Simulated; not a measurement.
**MgCdSe2: one candidate of a structure search**

Where does this trial cell of MgCdSe2 go when cell and atoms are let free?

Program: an electronic-structure code. Level of theory: DFT PBE, scalar-relativistic, plane waves, PAW. These are calculated values, not measurements.

## 1. The system as given

Symmetry: P3m1, No. 156, trigonal system. The conventional cell has a = 3.690 Å, b = 3.690 Å, c = 7.210 Å, α = 90.00°, β = 90.00°, γ = 120.00°. Mg (site symmetry 3m) has 4 Se at 2.59 to 2.88 Å in its first shell of neighbours. Cd (site symmetry 3m) has 6 Se at 2.52 Å in its first shell of neighbours. Se (site symmetry 3m) is surrounded by 3 Cd at 2.52 Å and 1 Mg at 2.59 Å. Around Se (site symmetry 3m) lie 3 Cd at 2.52 Å and 3 Mg at 2.88 Å.

Structure file:

```cif
data_structure
_symmetry_space_group_name_H-M 'P 1'
_symmetry_Int_Tables_number 1
_cell_length_a 3.6895
_cell_length_b 3.6895
_cell_length_c 7.2104
_cell_angle_alpha 90.000
_cell_angle_beta 90.000
_cell_angle_gamma 120.000
_cell_volume 85.00
loop_
_atom_site_label
_atom_site_type_symbol
_atom_site_fract_x
_atom_site_fract_y
_atom_site_fract_z
_atom_site_occupancy
Mg1 Mg 0.33333 0.66667 0.54500 1
Cd1 Cd 0.00000 0.00000 0.00000 1
Se1 Se 0.33333 0.66667 0.18600 1
Se2 Se 0.66667 0.33333 0.81400 1
```

Recipe of the guess: species swapped into a database cell of AlAgS2 (P3m1, No. 156), with Cd on the Al sites, Mg on the Ag sites and Se on the S sites. Lengths come from tabulated atomic sizes and are only a guess.

## 2. Probe: one point on a coarse mesh

input.yaml reads:

```yaml
crystal:
  lattice:
    - [3.68952703, 0.0, 0.0]
    - [-1.84476351, 3.19522413, 0.0]
    - [0.0, 0.0, 7.2103902]
  atoms:
    - { symbol: Mg, position: [0.33333333, 0.66666667, 0.54500002] }
    - { symbol: Cd, position: [0.0, 0.0, 0.0] }
    - { symbol: Se, position: [0.33333333, 0.66666667, 0.186] }
    - { symbol: Se, position: [0.66666667, 0.33333333, 0.81400001] }
basis:
  ecutwfc: 420
kpoints:
  mp_grid: { grid: [6, 6, 4] }
hamiltonian:
  xc: pbe
scf:
  occupations: { method: gaussian, width: 0.1 }
  lower_state_search: "off"
output:
  forces: true
  stress: true
  eigenvalues: true
```

Run with:

```bash
$ dft run input.yaml --threads 1 --pin off --max-ram 2560MiB --backend cpu --events-out ev --progress --plain --runs-dir out
```

The log of the run, cut to the lines that bear on the results:

```text
[...]
SCF converged after 7 iterations
Free energy (F): -21116.950738 eV
[...]
E sigma→0 (E₀):  -21116.949882 eV
Entropy (-TS):   -0.001711 eV (-0.428 meV/atom)
Fermi energy:    10.786183 eV
[...]
--- Forces (eV/Å), atoms counted from 1 ---
  atom   1  Mg    -0.00000000     0.00000000     0.52003539
  atom   2  Cd    -0.00000000     0.00000000     0.99053179
  atom   3  Se    -0.00000000     0.00000000     3.52577450
  atom   4  Se     0.00000000    -0.00000000    -5.03627841
[...]
--- Stress (GPa, compression-positive) ---
       24.847575      -0.000000      -0.000000
       -0.000000      24.847575       0.000000
       -0.000000       0.000000       8.328083
  P = ⅓ Tr σ = 19.3411 GPa (193.411 kbar)
--- Band table (eV; the first three rows and the last of 24) ---
[...]
```

Wall time 6.2 s (1 thread of Arm Neoverse V1, shared host); peak memory 0.34 GiB.

From the probe: pressure 19.3 GPa, largest force 5.04 eV/Å, gap on this mesh none (metal). A cheap, loose relaxation comes first.

## 3. A loose first relaxation

Changes to input.yaml since step 2:

```diff
@@ -23 +23,6 @@
   eigenvalues: true
+relax:
+  adjacent_minimum: "off"
+  f_tol: 0.04
+  max_steps: 70
+  cell: { stress_tol: 0.4 }
```

Run with:

```bash
$ dft run input.yaml --threads 1 --pin off --max-ram 2560MiB --backend cpu --events-out ev --progress --plain --runs-dir out
```

The log of the run:

```text
Warning: RAYON_NUM_THREADS=1 ignored (pool sized by the plan → 1); use --threads N
Engine: dft, aarch64-unknown-linux-gnu
Pseudopotentials: kind: paw
Pseudopotential: Mg, paw, valence charge 10, recommended cutoff 420 eV (normal), Mg.paw
Pseudopotential: Cd, paw, valence charge 20, recommended cutoff 420 eV (normal), Cd.paw
Pseudopotential: Se, paw, valence charge 16, recommended cutoff 420 eV (normal), Se.paw
Functional definition: PBE
  parameter kappa = 0.804
  parameter beta = 0.06672455060314922
  exchange = pbe_x(kappa = kappa, mu = beta*pi^2/3)
  correlation = pbe_c(beta = beta)
Crystal: 4 atoms, lattice volume = 85.002 Å³
Basis set: ecut = 420 eV, 1645 PW (Γ), exchange–correlation on 50×50×100 points (8 copies of the dense FFT grid, shifted against one another)
Bands: 38, of which v1, the nominal top of the filled ones, is band 31 counted from 1 (30 counted from 0)
Symmetry: 6 space group operations
Space group: P3m1 (ITA 156), of the structure as read, at distance tolerance 4.4e-5 Å
k-points: 24 of 144 (time reversal used)
Non-local potential: Mg, projectors of the file, l = 0: 3, l = 1: 2, l = 2: 1
Non-local potential: Cd, projectors of the file, l = 0: 3, l = 1: 2, l = 2: 2, l = 3: 1
Non-local potential: Se, projectors of the file, l = 0: 2, l = 1: 2, l = 2: 3, l = 3: 1
PAW form: soft (Blöchl's): semilocal exchange-correlation on the pseudo side does not see the compensation charge
PAW one-centre angular grid: Mg, 110 points (default); XC on 64 Gauss nodes
PAW one-centre angular grid: Cd, 590 points (default); XC on 64 Gauss nodes
PAW one-centre angular grid: Se, 590 points (default); XC on 64 Gauss nodes
Initial density: superposition of atomic densities (neutral atoms: chi_scale 0, normalization atom), corrected by the library's trained network
Initial wavefunctions: pseudopotential atomic-orbital guess
Functional: x = pbe(κ = 0.804, μ = 0.2195149727645171), c = pbe(β = 0.06672455060314922)
SCF iter   1: F=—  HF=-21116.959902 eV  |F-HF|=—  |Δ(HF+E_count)|=         —  Δρ=3.47e-3  dr2=3.97e-2  ethr=1.77e-3  ⟨swp⟩=6.0  Hψ=3437  notcnv=0  defer=3
preconditioner: auto → Resta (q_TF=auto, 2.589 Å⁻¹)  ε∞=4.0  [insulator: Δε(μ)=0.519 eV  Ē_g=11.874 eV  σ=0.100 eV  W_gap=0.85  n_scr=22 (ndim 8)  ℏωp=20.5 eV  f_vac=0.059  D(μ)=0.36/eV (n_scr^D=0)  ε∞_Penn≈4.0]
SCF iter   2: F=—  HF=-21116.952425 eV  |F-HF|=—  |Δ(HF+E_count)|=   7.48e-3  Δρ=1.65e-3  dr2=6.45e-3  ethr=6.40e-5  ⟨swp⟩=1.2  Hψ=1108  notcnv=0  defer=10
SCF iter   3: F=—  HF=-21116.950842 eV  |F-HF|=—  |Δ(HF+E_count)|=   1.58e-3  Δρ=5.54e-4  dr2=5.07e-4  ethr=1.04e-5  ⟨swp⟩=2.0  Hψ=1157  notcnv=0  defer=10
SCF iter   4: F=—  HF=-21116.950789 eV  |F-HF|=—  |Δ(HF+E_count)|=   5.27e-5  Δρ=2.11e-4  dr2=5.48e-5  ethr=8.17e-7  ⟨swp⟩=2.0  Hψ=1367  notcnv=0  defer=10
SCF iter   5: F=—  HF=-21116.950735 eV  |F-HF|=—  |Δ(HF+E_count)|=   5.37e-5  Δρ=7.02e-5  dr2=4.81e-6  ethr=8.85e-8  ⟨swp⟩=2.0  Hψ=1367  notcnv=0  defer=10
SCF iter   6: F=—  HF=-21116.950738 eV  |F-HF|=—  |Δ(HF+E_count)|=   2.38e-6  Δρ=2.58e-5  dr2=6.44e-7  ethr=7.76e-9  ⟨swp⟩=2.0  Hψ=1367  notcnv=0  defer=10
SCF iter   7: F=-21116.950738 eV  HF=-21116.950738 eV  |F-HF|=8.19e-9  |Δ(HF+E_count)|=   2.62e-8  Δρ=8.43e-6  dr2=5.45e-8  ethr=1.61e-10  ⟨swp⟩=9.2  Hψ=4292  notcnv=0
SCF 1 converged in 7 iterations: F = -21116.950738 eV  dr2 = 5.45e-8
relax step   1: F+E_penalty+E_count = -21116.95073786 eV  Δ(F+E_penalty+E_count) = +0.000e0 eV  max|allowed force component| = 5.036e0 eV/Å  Δτ_max = 0.0000 Å  P = +19.341 GPa  Ω = 85.002 Å³  (7 SCF iters, dr2 threshold 1.00e-7 eV, accepted)
Crystal: 4 atoms, lattice volume = 90.487 Å³
Basis set: ecut = 420 eV, 1789 PW (Γ), exchange–correlation on 50×50×100 points (8 copies of the dense FFT grid, shifted against one another)
Initial density: handed on by an earlier stage of this run
Initial wavefunctions: those handed on with the density
iter 1 solved again at ethr=3.23e-4 eV; its pass at ethr=3.10e-3 eV (dr2=2.01e-1 eV) is discarded
SCF iter   1: F=—  HF=-21118.617277 eV  |F-HF|=—  |Δ(HF+E_count)|=         —  Δρ=1.25e-2  dr2=2.04e-1  ethr=3.23e-4  ⟨swp⟩=1.1  Hψ=4500  notcnv=0
preconditioner: auto → Resta (q_TF=auto, 2.562 Å⁻¹)  ε∞=3.9  [insulator: Δε(μ)=0.777 eV  Ē_g=11.605 eV  σ=0.100 eV  W_gap=0.71  n_scr=22 (ndim 8)  ℏωp=19.9 eV  f_vac=0.074  D(μ)=0.32/eV (n_scr^D=0)  ε∞_Penn≈3.9]
SCF iter   2: F=—  HF=-21118.570618 eV  |F-HF|=—  |Δ(HF+E_count)|=   4.67e-2  Δρ=5.41e-3  dr2=1.84e-2  ethr=3.23e-4  ⟨swp⟩=2.3  Hψ=1207  notcnv=0
SCF iter   3: F=—  HF=-21118.568606 eV  |F-HF|=—  |Δ(HF+E_count)|=   2.01e-3  Δρ=1.58e-3  dr2=1.54e-3  ethr=2.96e-5  ⟨swp⟩=2.0  Hψ=1723  notcnv=0  defer=8
SCF iter   4: F=—  HF=-21118.569624 eV  |F-HF|=—  |Δ(HF+E_count)|=   1.02e-3  Δρ=4.62e-4  dr2=1.79e-4  ethr=2.49e-6  ⟨swp⟩=2.0  Hψ=1573  notcnv=0  defer=8
SCF iter   5: F=—  HF=-21118.569699 eV  |F-HF|=—  |Δ(HF+E_count)|=   7.50e-5  Δρ=1.42e-4  dr2=2.27e-5  ethr=2.88e-7  ⟨swp⟩=2.0  Hψ=1481  notcnv=0  defer=8
SCF iter   6: F=—  HF=-21118.569709 eV  |F-HF|=—  |Δ(HF+E_count)|=   9.65e-6  Δρ=5.31e-5  dr2=3.50e-6  ethr=3.66e-8  ⟨swp⟩=2.0  Hψ=1527  notcnv=0  defer=8
SCF iter   7: F=—  HF=-21118.569711 eV  |F-HF|=—  |Δ(HF+E_count)|=   1.81e-6  Δρ=2.22e-5  dr2=5.19e-7  ethr=5.64e-9  ⟨swp⟩=2.0  Hψ=1608  notcnv=0  defer=8
SCF iter   8: F=-21118.569711 eV  HF=-21118.569711 eV  |F-HF|=1.40e-8  |Δ(HF+E_count)|=   1.84e-7  Δρ=5.82e-6  dr2=3.32e-8  ethr=6.45e-10  ⟨swp⟩=6.0  Hψ=4053  notcnv=0
SCF 2 converged in 8 iterations: F = -21118.569711 eV  dr2 = 3.32e-8
relax step   2: F+E_penalty+E_count = -21118.56971115 eV  Δ(F+E_penalty+E_count) = -1.619e0 eV  max|allowed force component| = 2.590e0 eV/Å  Δτ_max = 0.1919 Å  P = +8.279 GPa  Ω = 90.487 Å³  energy of the carried Pulay correction = -9.468e-4 eV  (8 SCF iters, dr2 threshold 4.00e-7 eV, accepted)
Crystal: 4 atoms, lattice volume = 95.129 Å³
Basis set: ecut = 420 eV, 1883 PW (Γ), exchange–correlation on 50×50×100 points (8 copies of the dense FFT grid, shifted against one another)
iter 1 solved again at ethr=1.56e-4 eV; its pass at ethr=3.10e-3 eV (dr2=9.70e-2 eV) is discarded
SCF iter   1: F=—  HF=-21119.373473 eV  |F-HF|=—  |Δ(HF+E_count)|=         —  Δρ=1.13e-2  dr2=9.64e-2  ethr=1.56e-4  ⟨swp⟩=2.0  Hψ=6021  notcnv=0
preconditioner: auto → Resta (q_TF=auto, 2.540 Å⁻¹)  ε∞=3.9  [insulator: Δε(μ)=0.539 eV  Ē_g=11.430 eV  σ=0.100 eV  W_gap=1.00  n_scr=22 (ndim 8)  ℏωp=19.4 eV  f_vac=0.099  D(μ)=0.00/eV (n_scr^D=0)  ε∞_Penn≈3.9]
SCF iter   2: F=—  HF=-21119.351443 eV  |F-HF|=—  |Δ(HF+E_count)|=   2.20e-2  Δρ=5.73e-3  dr2=2.12e-2  ethr=1.55e-4  ⟨swp⟩=2.1  Hψ=1207  notcnv=0
SCF iter   3: F=—  HF=-21119.350179 eV  |F-HF|=—  |Δ(HF+E_count)|=   1.26e-3  Δρ=1.08e-3  dr2=1.15e-3  ethr=3.42e-5  ⟨swp⟩=2.0  Hψ=1709  notcnv=0
SCF iter   4: F=—  HF=-21119.350499 eV  |F-HF|=—  |Δ(HF+E_count)|=   3.19e-4  Δρ=3.65e-4  dr2=1.58e-4  ethr=1.85e-6  ⟨swp⟩=2.0  Hψ=1325  notcnv=0
SCF iter   5: F=—  HF=-21119.350528 eV  |F-HF|=—  |Δ(HF+E_count)|=   2.92e-5  Δρ=1.20e-4  dr2=1.88e-5  ethr=2.54e-7  ⟨swp⟩=2.0  Hψ=1604  notcnv=0
SCF iter   6: F=—  HF=-21119.350532 eV  |F-HF|=—  |Δ(HF+E_count)|=   4.46e-6  Δρ=6.97e-5  dr2=3.89e-6  ethr=3.04e-8  ⟨swp⟩=2.0  Hψ=1624  notcnv=0
SCF iter   7: F=-21119.350532 eV  HF=-21119.350532 eV  |F-HF|=6.00e-8  |Δ(HF+E_count)|=   9.02e-7  Δρ=1.41e-5  dr2=2.22e-7  ethr=6.45e-10  ⟨swp⟩=6.1  Hψ=5505  notcnv=0
SCF 3 converged in 7 iterations: F = -21119.350532 eV  dr2 = 2.22e-7
relax step   3: F+E_penalty+E_count = -21119.35053158 eV  Δ(F+E_penalty+E_count) = -7.808e-1 eV  max|allowed force component| = 1.180e0 eV/Å  Δτ_max = 0.1652 Å  P = +3.956 GPa  Ω = 95.129 Å³  energy of the carried Pulay correction = -1.703e-3 eV  (7 SCF iters, dr2 threshold 4.00e-7 eV, accepted)
[... from here on, the SCF cycles and remarks between the steps are left out ...]
relax step   4: F+E_penalty+E_count = -21119.60702769 eV  Δ(F+E_penalty+E_count) = -2.565e-1 eV  max|allowed force component| = 6.533e-1 eV/Å  Δτ_max = 0.1050 Å  P = +0.885 GPa  Ω = 100.469 Å³  energy of the carried Pulay correction = -2.527e-3 eV  (7 SCF iters, dr2 threshold 4.00e-7 eV, accepted)
relax step   5: F+E_penalty+E_count = -21119.70992587 eV  Δ(F+E_penalty+E_count) = -1.029e-1 eV  max|allowed force component| = 1.864e-1 eV/Å  Δτ_max = 0.2000 Å  P = +0.638 GPa  Ω = 102.793 Å³  energy of the carried Pulay correction = -2.871e-3 eV  (8 SCF iters, dr2 threshold 4.00e-7 eV, accepted)
relax step   6: F+E_penalty+E_count = -21119.72866822 eV  Δ(F+E_penalty+E_count) = -1.874e-2 eV  max|allowed force component| = 1.156e-1 eV/Å  Δτ_max = 0.0560 Å  P = +0.068 GPa  Ω = 104.287 Å³  energy of the carried Pulay correction = -3.088e-3 eV  (6 SCF iters, dr2 threshold 4.00e-7 eV, accepted)
relax step   7: F+E_penalty+E_count = -21119.73092029 eV  Δ(F+E_penalty+E_count) = -2.252e-3 eV  max|allowed force component| = 4.925e-2 eV/Å  Δτ_max = 0.0244 Å  P = -0.070 GPa  Ω = 104.809 Å³  energy of the carried Pulay correction = -3.163e-3 eV  (6 SCF iters, dr2 threshold 4.00e-7 eV, accepted)
relax step   8: F+E_penalty+E_count = -21119.73136578 eV  Δ(F+E_penalty+E_count) = -4.455e-4 eV  max|allowed force component| = 1.710e-3 eV/Å  Δτ_max = 0.0084 Å  P = +0.010 GPa  Ω = 104.615 Å³  energy of the carried Pulay correction = -3.135e-3 eV  (5 SCF iters, dr2 threshold 1.52e-7 eV, accepted)
relax step   9: F+E_penalty+E_count = -21119.74507369 eV  Δ(F+E_penalty+E_count) = -1.371e-2 eV  max|allowed force component| = 3.169e-3 eV/Å  Δτ_max = 0.0000 Å  P = +0.298 GPa  Ω = 104.615 Å³  stress off target by 4.28e-1 GPa  SCF on the basis re-selected at this cell (its energy is not comparable with the rows above)  (7 SCF iters)
relax step  10: F+E_penalty+E_count = -21119.74642584 eV  Δ(F+E_penalty+E_count) = -1.352e-3 eV  max|allowed force component| = 1.310e-2 eV/Å  Δτ_max = 0.0124 Å  P = -0.037 GPa  Ω = 105.463 Å³  energy of the carried Pulay correction = -1.147e-4 eV  (5 SCF iters, dr2 threshold 4.00e-7 eV, accepted)
iter 1 solved again at ethr=6.53e-8 eV; its pass at ethr=3.10e-3 eV (dr2=4.05e-5 eV) is discarded
SCF iter   1: F=—  HF=-21119.744125 eV  |F-HF|=—  |Δ(HF+E_count)|=         —  Δρ=2.98e-4  dr2=2.39e-6  ethr=6.53e-8  ⟨swp⟩=3.3  Hψ=5700  notcnv=0
preconditioner: auto → Resta (q_TF=auto, 2.497 Å⁻¹)  ε∞=3.7  [insulator: Δε(μ)=1.107 eV  Ē_g=11.220 eV  σ=0.100 eV  W_gap=1.00  n_scr=22 (ndim 8)  ℏωp=18.4 eV  f_vac=0.106  D(μ)=0.00/eV (n_scr^D=0)  ε∞_Penn≈3.7]
SCF iter   2: F=—  HF=-21119.745946 eV  |F-HF|=—  |Δ(HF+E_count)|=   1.82e-3  Δρ=1.50e-4  dr2=6.71e-7  ethr=3.86e-9  ⟨swp⟩=2.0  Hψ=1246  notcnv=0
SCF iter   3: F=—  HF=-21119.746533 eV  |F-HF|=—  |Δ(HF+E_count)|=   5.87e-4  Δρ=1.91e-5  dr2=5.90e-8  ethr=1.08e-9  ⟨swp⟩=2.0  Hψ=1214  notcnv=0
SCF iter   4: F=—  HF=-21119.746542 eV  |F-HF|=—  |Δ(HF+E_count)|=   8.90e-6  Δρ=2.58e-6  dr2=1.47e-8  ethr=9.51e-11  ⟨swp⟩=2.0  Hψ=1410  notcnv=0
SCF iter   5: F=—  HF=-21119.746542 eV  |F-HF|=—  |Δ(HF+E_count)|=   1.19e-8  Δρ=1.59e-6  dr2=3.65e-9  ethr=2.37e-11  ⟨swp⟩=2.0  Hψ=1409  notcnv=0
SCF iter   6: F=-21119.746542 eV  HF=-21119.746542 eV  |F-HF|=4.44e-10  |Δ(HF+E_count)|=   3.35e-8  Δρ=3.62e-7  dr2=2.59e-10  ethr=4.13e-12  ⟨swp⟩=4.0  Hψ=2994  notcnv=0
SCF 11 converged in 6 iterations: F = -21119.746542 eV  dr2 = 2.59e-10
relax step  11: F+E_penalty+E_count = -21119.74654220 eV  Δ(F+E_penalty+E_count) = -1.164e-4 eV  max|allowed force component| = 1.319e-2 eV/Å  Δτ_max = 0.0000 Å  P = -0.038 GPa  Ω = 105.463 Å³  stress off target by 4.12e-2 GPa  SCF on the basis re-selected at this cell (its energy is not comparable with the rows above)  (6 SCF iters)
basis re-selected at this cell: Δ(F+E_penalty+E_count) = -1.164e-4 eV, ΔP = -0.000 GPa vs the last step (what re-selecting the basis moved, of the pressure what is left beyond the Pulay correction that the steps carried, after the strain that the cell walked since its last selection, with what the two solves' SCF thresholds leave and, on support functions, any second-order correction that the steps lacked; it is no measure of the basis error at this ecutwfc). This SCF's stress stands 4.12e-2 GPa from its target on what of the cell is left free (relax.cell.stress_tol is 4.00e-1 GPa) and its largest allowed force component is 1.32e-2 eV/Å (relax.f_tol is 4.00e-2 eV/Å): within both
SCF converged after 6 iterations
Free energy (F): -21119.746542 eV
Harris-Foulkes:  -21119.746542 eV  (|F-HF|=4.44e-10)
Internal energy: -21119.746542 eV  (E = F + TS)
E sigma→0 (E₀):  -21119.746542 eV
Fermi energy:    6.942383 eV
--- Per-component energies (eV) ---
  E_band       = -1649.759078
  E_kinetic    = 817.997766
  E_local      = -10733.622212  (includes V_loc(G=0)·N_el)
  E_nonlocal   = -1062.936199
  E_hartree    = 4957.555094
  E_xc         = -414.167731
  E_vxc        = -455.384002  (∫ρ·V_xc dr)
  E_paw        = -8198.734075  (= ΣΔE_a)
  E_vpaw       = -130.924008  (= ΣTr[D̂ρ^β])
  E_aug_tail   = -0.001189  (compensation charges beyond the density's cutoff)
  E_ewald      = -6485.837998
  E_smearing   = -0.000000  (= −TS)
  E_closure    = -0.000000  (closes the sum)
  Σ components = -21119.746542   (vs F -21119.746542, Δ=0.00e0)
--- Forces (eV/Å), atoms counted from 1 ---
  atom   1  Mg    -0.00000000    -0.00000000     0.01319260
  atom   2  Cd    -0.00000000    -0.00000000     0.00208874
  atom   3  Se     0.00000000     0.00000000    -0.01114977
  atom   4  Se    -0.00000000    -0.00000000    -0.00413329
  max |Σ_I F_I| component: 1.72e-6 eV/Å
--- Stress (GPa, compression-positive) ---
       -0.041165      -0.000000       0.000000
       -0.000000      -0.041165      -0.000000
        0.000000      -0.000000      -0.031067
  P = ⅓ Tr σ = -0.0378 GPa (-0.378 kbar)
--- Band table (eV; the first three rows and the last of 24) ---
  k-point 0: bands = ["-95.1413", "-68.6495", "-56.2481", "-56.1936", "-56.1936", "-39.8934", "-39.8934", "-39.8807", "-39.8807", "-39.8791", "-39.6737", "-39.6737", "-39.6516", "-39.6516", "-39.6441", "-35.4043", "-35.4043", "-35.4030", "-5.8101", "-5.1350", "-1.3203", "-1.3203", "-1.1325", "-1.0506", "-1.0506", "2.6223", "5.7588", "5.7588", "6.2533", "6.3352", "6.3352", "7.4918", "9.6306", "12.5434", "12.5434", "13.3763", "13.5819", "13.8835"]
  k-point 1: bands = ["-95.1413", "-68.6495", "-56.2481", "-56.1936", "-56.1936", "-39.8934", "-39.8934", "-39.8807", "-39.8807", "-39.8791", "-39.6737", "-39.6737", "-39.6516", "-39.6516", "-39.6441", "-35.4043", "-35.4043", "-35.4030", "-5.7479", "-5.2174", "-1.3202", "-1.3202", "-1.1328", "-1.0507", "-1.0507", "2.9374", "5.2690", "5.7434", "5.7434", "6.3611", "6.3611", "8.4226", "9.6759", "12.3879", "12.3879", "12.9583", "13.2432", "13.7590"]
  k-point 2: bands = ["-95.1413", "-68.6495", "-56.2481", "-56.1936", "-56.1936", "-39.8934", "-39.8934", "-39.8807", "-39.8807", "-39.8791", "-39.6737", "-39.6737", "-39.6516", "-39.6516", "-39.6441", "-35.4043", "-35.4043", "-35.4030", "-5.6583", "-5.3269", "-1.3201", "-1.3201", "-1.1331", "-1.0508", "-1.0508", "3.5256", "4.3279", "5.7292", "5.7292", "6.3859", "6.3859", "9.1718", "9.6358", "12.2630", "12.2630", "12.5524", "12.9115", "13.6089"]
  k-point 23: bands = ["-95.1413", "-68.6495", "-56.2480", "-56.1938", "-56.1938", "-39.8934", "-39.8934", "-39.8807", "-39.8807", "-39.8791", "-39.6736", "-39.6735", "-39.6516", "-39.6516", "-39.6440", "-35.4053", "-35.4049", "-35.4028", "-5.3286", "-4.8856", "-1.2178", "-1.0947", "-1.0700", "-1.0453", "-0.7290", "2.7332", "3.1243", "3.7835", "3.8695", "5.4314", "6.2523", "9.7651", "10.8061", "11.4540", "11.7803", "13.5700", "13.5839", "14.9103"]
--- Relaxed structure (9 steps of the walk, 9 accepted, 2 SCFs on fresh bases) ---
  F+E_penalty+E_count = -21119.74654220 eV   max|allowed force component| = 1.319e-2 eV/Å   (the final SCF, on the basis selected at the relaxed cell)
  cell:  # Å, volume = 105.4632 Å³
    - [4.224624087055354, -3.3054207144049766e-9, -1.080139918335249e-17]
    - [-2.1123120406650986, 3.658631782482289, 1.0801399173593881e-17]
    - [-2.1109020809914984e-17, 1.2187298846933846e-17, 6.823298198765138]
  atoms:
    - { symbol: Mg, position: [0.33333333333333326, 0.6666666666666666, 0.5793613283567527] }
    - { symbol: Cd, position: [2.584152631165111e-17, -6.284896043654488e-17, 0.04583916773773458] }
    - { symbol: Se, position: [0.33333333333333326, 0.6666666666666666, 0.1991641731554593] }
    - { symbol: Se, position: [0.6666666666666669, 0.33333333333333337, 0.7206353607500535] }
```

Run time: 93 s. Hardware: 1 thread of Arm Neoverse V1, shared host; peak memory 0.39 GiB.

Relaxation path:

| step | energy from step 1 (eV/cell) | largest force component (eV/Å) | pressure (GPa) | volume (Å³) |
| --- | --- | --- | --- | --- |
| 1 | 0.0000 | 5.0363 | 19.34 | 85.00 |
| 2 | -1.6190 | 2.5895 | 8.28 | 90.49 |
| 3 | -2.3998 | 1.1803 | 3.96 | 95.13 |
| 4 | -2.6563 | 0.6533 | 0.89 | 100.47 |
| 5 | -2.7592 | 0.1864 | 0.64 | 102.79 |
| 6 | -2.7779 | 0.1156 | 0.07 | 104.29 |
| 7 | -2.7802 | 0.0493 | -0.07 | 104.81 |
| 8 | -2.7806 | 0.0017 | 0.01 | 104.62 |
| 9 | -2.7943 | 0.0032 | 0.30 | 104.62 |
| 10 | -2.7957 | 0.0131 | -0.04 | 105.46 |
| 11 | -2.7958 | 0.0132 | -0.04 | 105.46 |

Step 1 is the start. Steps 9, 11 each repeat the geometry before them on a plane-wave basis chosen anew, so the energy can jump there without any move.

|  | before | after | change |
| --- | --- | --- | --- |
| a (Å) | 3.690 | 4.225 | +14.5 % |
| b (Å) | 3.690 | 4.225 | +14.5 % |
| c (Å) | 7.210 | 6.823 | -5.4 % |
| volume (Å³/atom) | 21.25 | 26.37 | +24.1 % |
| shortest distance (Å) | 2.517 | 2.594 | +3.1 % |
| space group (0.01 Å) | P3m1 | P3m1 | same |

Forces and stress were held to the start's 6 operations: a distortion of lower symmetry was not tested.

[end of part 1 of 2]
